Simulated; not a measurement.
# InPC: the cost of one run

Method: DFT PBE+D3(BJ), scalar-relativistic, plane waves, PAW.

21 further runs of the same task are left out: 21 set aside as unsound or not needed. Runs told in other sessions of the task aren't counted.

## Step 1: The structure to begin with

Symmetry: Cm, No. 8, monoclinic system. Conventional cell: a = 7.279 Å, b = 4.203 Å, c = 17.504 Å, α = 90.00°, β = 90.00°, γ = 90.00°. In (site symmetry m) is surrounded by 1 C at 1.91 Å and 3 P at 2.48 Å. P (site symmetry m) is surrounded by 1 C at 1.73 Å and 3 In at 2.48 Å. Around C (site symmetry m) lie 1 P at 1.73 Å and 1 In at 1.91 Å.

Coordinates:

```cif
data_structure
_symmetry_space_group_name_H-M 'P 1'
_symmetry_Int_Tables_number 1
_cell_length_a 4.2028
_cell_length_b 4.2028
_cell_length_c 17.5042
_cell_angle_alpha 90.000
_cell_angle_beta 90.000
_cell_angle_gamma 120.000
_cell_volume 267.76
loop_
_atom_site_label
_atom_site_type_symbol
_atom_site_fract_x
_atom_site_fract_y
_atom_site_fract_z
_atom_site_occupancy
In1 In 0.33333 0.66667 0.25732 1
P1 P 0.66667 0.33333 0.22852 1
C1 C 0.55556 0.44444 0.31559 1
```

This is the geometry of the first run shown, built on a cell relaxed beforehand with the same method.

## Step 2: Plan of the line

Atoms count from 1 in the order of the input.

C is moved along a line over the surface and along the normal, above a rigid substrate.

First coordinate, position of C3 along the long diagonal of the hexagonal surface cell, from above In1: 9 values from 0.00 to 6.47 Å, periodic. Second coordinate, height of C3 above the plane of In1: 8 values from −0.30 to 3.93 Å.

Nothing else is relaxed. Points are written as (first, second).

## Step 3: The run at (1.62 Å, 1.02 Å)

The cell repeats along c, and a dipole correction in the vacuum removes the field between the copies.

input.yaml reads:

```yaml
crystal:
  lattice:
    - [4.2027850595, 0.0, 0.0]
    - [-2.1013925297, 3.6397186282, 0.0]
    - [0.0, 0.0, 17.5042367969]
  atoms:
    - { symbol: In, position: [0.3333333333, 0.6666666667, 0.2573226613] }
    - { symbol: P, position: [0.6666666667, 0.3333333333, 0.2285161042] }
    - { symbol: C, position: [0.5555555556, 0.4444444444, 0.3155942679], spin: 2.0 }
basis:
  ecutwfc: 420
kpoints:
  mp_grid: { grid: [9, 9, 1] }
hamiltonian:
  xc: pbe
  pseudopotentials: { kind: paw, paw: { folder: soft_1 } }
  dispersion: d3bj
scf:
  occupations: { method: gaussian, width: 0.05 }
output:
  forces: true
  eigenvalues: true
  populations: true
magnetization:
  spin_polarized: true
efield:
  axis: 3
  dipole_correction: true
  ramp_width: 0.04
```

Command:

```console
$ dft run input.yaml --threads 1 --pin off --max-ram 3072MiB --backend cpu --events-out ev --progress --plain --runs-dir out
```

**Question.** How long does this run take on 1 thread of Arm Neoverse V1, shared host, and how much memory does it need?

About 47 s, with a peak of 0.52 GiB.
